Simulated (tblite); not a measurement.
**GFN2-xTB run of Si2H3Cl2 (SMILES [SiH3][Si](Cl)Cl)**

What is the vertical ionisation energy of Si2H3Cl2 at GFN2-xTB? Input form: a Python script.

The calculation is run with tblite 0.8.0.

14 further runs of the same task are left out: 14 set aside as unsound or not needed.

## (1) Starting point

The species is Si2H3Cl2 (7 atoms), meant as a doublet with charge 0. SMILES: `[SiH3][Si](Cl)Cl`. The shape is that of a GFN2-xTB optimisation.

Bond lengths: Si1–Si2 2.311 Å, Si2–Cl3 2.053 Å, Si2–Cl4 2.054 Å, Si1–H5 1.463 Å, Si1–H6 1.463 Å, Si1–H7 1.469 Å. Angles: Si1–Si2–Cl3 112.4°, Si1–Si2–Cl4 112.5°, Cl3–Si2–Cl4 104.1°, Si2–Si1–H5 106.1°, Si2–Si1–H6 106.1°, Si2–Si1–H7 121.1°, H5–Si1–H6 109.3°, H5–Si1–H7 107.0°, H6–Si1–H7 107.0°.

## (2) Energy and forces at GFN2-xTB

calc.py

```python
import json
import numpy as np
from tblite.interface import Calculator

symbols = ["Si", "Si", "Cl", "Cl", "H", "H", "H"]
numbers = np.array([14, 14, 17, 17, 1, 1, 1])
positions = np.array([
    [-0.422220, 0.885660, -0.284370],
    [0.161650, -1.075880, 0.789940],
    [2.142750, -1.114680, 1.328890],
    [-0.062760, -2.725390, -0.412470],
    [-1.850400, 0.774050, -0.583590],
    [-0.214050, 1.959080, 0.687890],
    [0.245020, 1.297170, -1.526300],
]) / 0.529177210903  # angstrom to bohr

calculator = Calculator("GFN2-xTB", numbers, positions, charge=0, uhf=1)
calculator.set("accuracy", 0.1)
calculator.add("spin-polarization", 1.0)
wfn = calculator.singlepoint()

print(f"E(total): {wfn.get('energy') * 2625.4996:.8f} kJ/mol")
eps = np.atleast_2d(wfn.get("orbital-energies")) * 27.211386
occ = np.atleast_2d(wfn.get("orbital-occupations"))
filled = occ.sum(axis=0) if eps.shape[0] == 1 else occ[0]
homo = np.nonzero(filled > 0.5)[0].max()
print(f"HOMO {eps[0, homo]:.4f} eV")
if homo + 1 < eps.shape[1]:
    print(f"LUMO {eps[0, homo + 1]:.4f} eV, gap {eps[0, homo + 1] - eps[0, homo]:.4f} eV")
mu = wfn.get("dipole") * 2.541746
print(f"dipole: {np.linalg.norm(mu):.4f} D, components " + " ".join(f"{c:.4f}" for c in mu))
q = wfn.get("charges")
g = wfn.get("gradient")
print("atom     charge      dE/dx        dE/dy        dE/dz   (Eh/bohr)")
for i, s in enumerate(symbols):
    print(f"{s:<2}{i + 1:<3} {q[i]:9.4f} {g[i, 0]:12.7f} {g[i, 1]:12.7f} {g[i, 2]:12.7f}")
print(f"gradient norm {np.linalg.norm(g):.6f} Eh/bohr")
out = {k: np.asarray(wfn.get(k)).tolist() for k in ("energy", "gradient", "charges", "dipole", "orbital-energies", "orbital-occupations")}
out.update(symbols=symbols, positions=(positions * 0.529177210903).tolist())
json.dump(out, open("results.json", "w"))
```

Launch:

```
python calc.py
```

The program printed:

```text
------------------------------------------------------------
  cycle        total energy    energy error   density error
------------------------------------------------------------
      1     -13.99577628164  -1.4040607E+01   2.5569655E-01
      2     -14.12322344624  -1.2744716E-01   1.2669890E-01
      3     -14.12358599515  -3.6254890E-04   7.0114630E-02
      4     -14.11883111722   4.7548779E-03   4.4629812E-02
      5     -14.12826363906  -9.4325218E-03   1.2964052E-02
      6     -14.12838630734  -1.2266827E-04   5.2275483E-03
      7     -14.12841092530  -2.4617961E-05   3.8285798E-03
      8     -14.12844601006  -3.5084756E-05   2.3140361E-03
      9     -14.12842028690   2.5723155E-05   2.9343938E-03
     10     -14.12846436898  -4.4082077E-05   7.0063002E-04
     11     -14.12846597324  -1.6042637E-06   1.6210090E-04
     12     -14.12846598989  -1.6645465E-08   1.0682108E-04
     13     -14.12846601934  -2.9453407E-08   2.9361641E-05
     14     -14.12846602067  -1.3315287E-09   1.9644937E-05
     15     -14.12846602186  -1.1897221E-09   5.0064636E-06
     16     -14.12846602187  -7.8923534E-12   3.3921066E-06
     17     -14.12846602191  -4.0142112E-11   4.8966781E-07
------------------------------------------------------------

 total:                                   0.026 sec
E(total): -37094.28188914 kJ/mol
HOMO -8.9073 eV
LUMO -6.1047 eV, gap 2.8027 eV
dipole: 1.6871 D, components -0.7205 1.4609 -0.4395
atom     charge      dE/dx        dE/dy        dE/dz   (Eh/bohr)
Si1      0.3825    0.0005453   -0.0003029   -0.0002496
Si2      0.4187   -0.0002881   -0.0003733    0.0007132
Cl3     -0.2638   -0.0000601    0.0001438   -0.0001793
Cl4     -0.2638    0.0000339    0.0001889   -0.0001204
H 5     -0.1026   -0.0000713    0.0000161    0.0001022
H 6     -0.1025   -0.0001026   -0.0000499    0.0000173
H 7     -0.0687   -0.0000571    0.0003772   -0.0002835
gradient norm 0.001243 Eh/bohr
```

Wall time 0.31 s (1 thread of Intel Xeon at 2.70GHz, shared host).

## (3) The singlet cation

script.py

```python
"""GFN2-xTB energy and gradient"""
import json
import numpy as np
from tblite.interface import Calculator
from tblite.interface import symbols_to_numbers

geometry = """
Si    -0.422220     0.885660    -0.284370
Si     0.161650    -1.075880     0.789940
Cl     2.142750    -1.114680     1.328890
Cl    -0.062760    -2.725390    -0.412470
H     -1.850400     0.774050    -0.583590
H     -0.214050     1.959080     0.687890
H      0.245020     1.297170    -1.526300
"""
lines = [l.split() for l in geometry.strip().splitlines()]
symbols = [l[0] for l in lines]
numbers = np.array(symbols_to_numbers(symbols))
positions = np.array([l[1:4] for l in lines], float) / 0.529177210903

calculator = Calculator("GFN2-xTB", numbers, positions, charge=1, uhf=0)
calculator.set("accuracy", 0.1)
calculator.add("spin-polarization", 1.0)
res = calculator.singlepoint()

print(f"Total energy: {res.get('energy') * 2625.4996:.8f} kJ/mol")
eps = np.atleast_2d(res.get("orbital-energies")) * 27.211386
occ = np.atleast_2d(res.get("orbital-occupations"))
filled = occ.sum(axis=0) if eps.shape[0] == 1 else occ[0]
homo = np.nonzero(filled > 0.5)[0].max()
print(f"HOMO {eps[0, homo]:.4f} eV")
if homo + 1 < eps.shape[1]:
    print(f"LUMO {eps[0, homo + 1]:.4f} eV, gap {eps[0, homo + 1] - eps[0, homo]:.4f} eV")
mu = res.get("dipole") * 2.541746
print(f"Dipole moment: {np.linalg.norm(mu):.4f} D, components " + " ".join(f"{c:.4f}" for c in mu))
q = res.get("charges")
g = res.get("gradient")
print("atom     charge      dE/dx        dE/dy        dE/dz   (Eh/bohr)")
for i, s in enumerate(symbols):
    print(f"{s:<2}{i + 1:<3} {q[i]:9.4f} {g[i, 0]:12.7f} {g[i, 1]:12.7f} {g[i, 2]:12.7f}")
print(f"gradient norm {np.linalg.norm(g):.6f} Eh/bohr")
out = {k: np.asarray(res.get(k)).tolist() for k in ("energy", "gradient", "charges", "dipole", "orbital-energies", "orbital-occupations")}
out.update(symbols=symbols, positions=(positions * 0.529177210903).tolist())
json.dump(out, open("results.json", "w"))
```

Launch:

```
python script.py
```

The program printed:

```text
------------------------------------------------------------
  cycle        total energy    energy error   density error
------------------------------------------------------------
      1     -13.49516162516  -1.3539992E+01   2.1273980E-01
      2     -13.63103587896  -1.3587425E-01   2.2421026E-01
      3     -13.70241076781  -7.1374889E-02   1.5175805E-01
      4     -13.47351426398   2.2889650E-01   1.4109778E-01
      5     -13.70567253705  -2.3215827E-01   4.3852934E-02
      6     -13.70674939906  -1.0768620E-03   1.3805069E-02
      7     -13.70759866036  -8.4926131E-04   7.7673949E-03
      8     -13.70731774099   2.8091938E-04   7.3311712E-03
      9     -13.70769046510  -3.7272411E-04   5.2929284E-03
     10     -13.70777498254  -8.4517446E-05   3.7767009E-03
     11     -13.70787949011  -1.0450757E-04   1.1769074E-03
     12     -13.70788445149  -4.9613792E-06   3.5211270E-04
     13     -13.70788463394  -1.8245055E-07   1.5952079E-04
     14     -13.70788464870  -1.4760504E-08   3.2219984E-05
     15     -13.70788465105  -2.3470008E-09   1.4880381E-05
     16     -13.70788465124  -1.9179680E-10   7.9968803E-06
     17     -13.70788465135  -1.0808954E-10   2.7709694E-06
     18     -13.70788465140  -5.4432903E-11   6.0238372E-07
------------------------------------------------------------

 total:                                   0.026 sec
Total energy: -35990.04566911 kJ/mol
HOMO -16.2422 eV
LUMO -14.0111 eV, gap 2.2311 eV
Dipole moment: 3.3145 D, components 0.9723 -2.8444 1.3962
atom     charge      dE/dx        dE/dy        dE/dz   (Eh/bohr)
Si1      0.4590    0.0180036   -0.0289593    0.0041312
Si2      0.5464   -0.0383415    0.0296470    0.0211439
Cl3     -0.0164    0.0223058   -0.0002783   -0.0028725
Cl4     -0.0165    0.0039170   -0.0137328   -0.0174049
H 5      0.0029    0.0019470    0.0043191    0.0000090
H 6      0.0030   -0.0028572    0.0008411   -0.0037964
H 7      0.0215   -0.0049747    0.0081633   -0.0012102
gradient norm 0.071605 Eh/bohr
```

It took 0.29 s on 1 thread of Intel Xeon at 2.70GHz, shared host.

## (4) Outcome

Level: GFN2-xTB.

| quantity | value |
| --- | --- |
| doublet Si2H3Cl2: total energy | -14.12847 Eh |
| doublet Si2H3Cl2: dipole moment | 1.69 D |
| doublet Si2H3Cl2: HOMO energy (as the program lists it) | -8.91 eV |
| doublet Si2H3Cl2: LUMO energy (as the program lists it) | -6.10 eV |
| doublet Si2H3Cl2: largest force on an atom | 0.044 eV/Å |
| singlet cation: total energy | -13.70788 Eh |
| singlet cation: HOMO energy | -16.24 eV |
| singlet cation: LUMO energy | -14.01 eV |
| singlet cation: HOMO–LUMO gap | 2.23 eV |
| singlet cation: largest force on an atom | 2.719 eV/Å |
| vertical ionisation energy (to the singlet cation) | 11.445 eV |

What this shows: Removing an electron at fixed nuclei costs 11.44 eV (1104 kJ/mol). Only the singlet of the ionised species was computed; a triplet could lie lower. No empirical shift is applied, and without it xTB methods put this difference several eV too high. Mulliken charges (singlet cation) run from -0.02 on Cl4 to +0.55 on Si2.
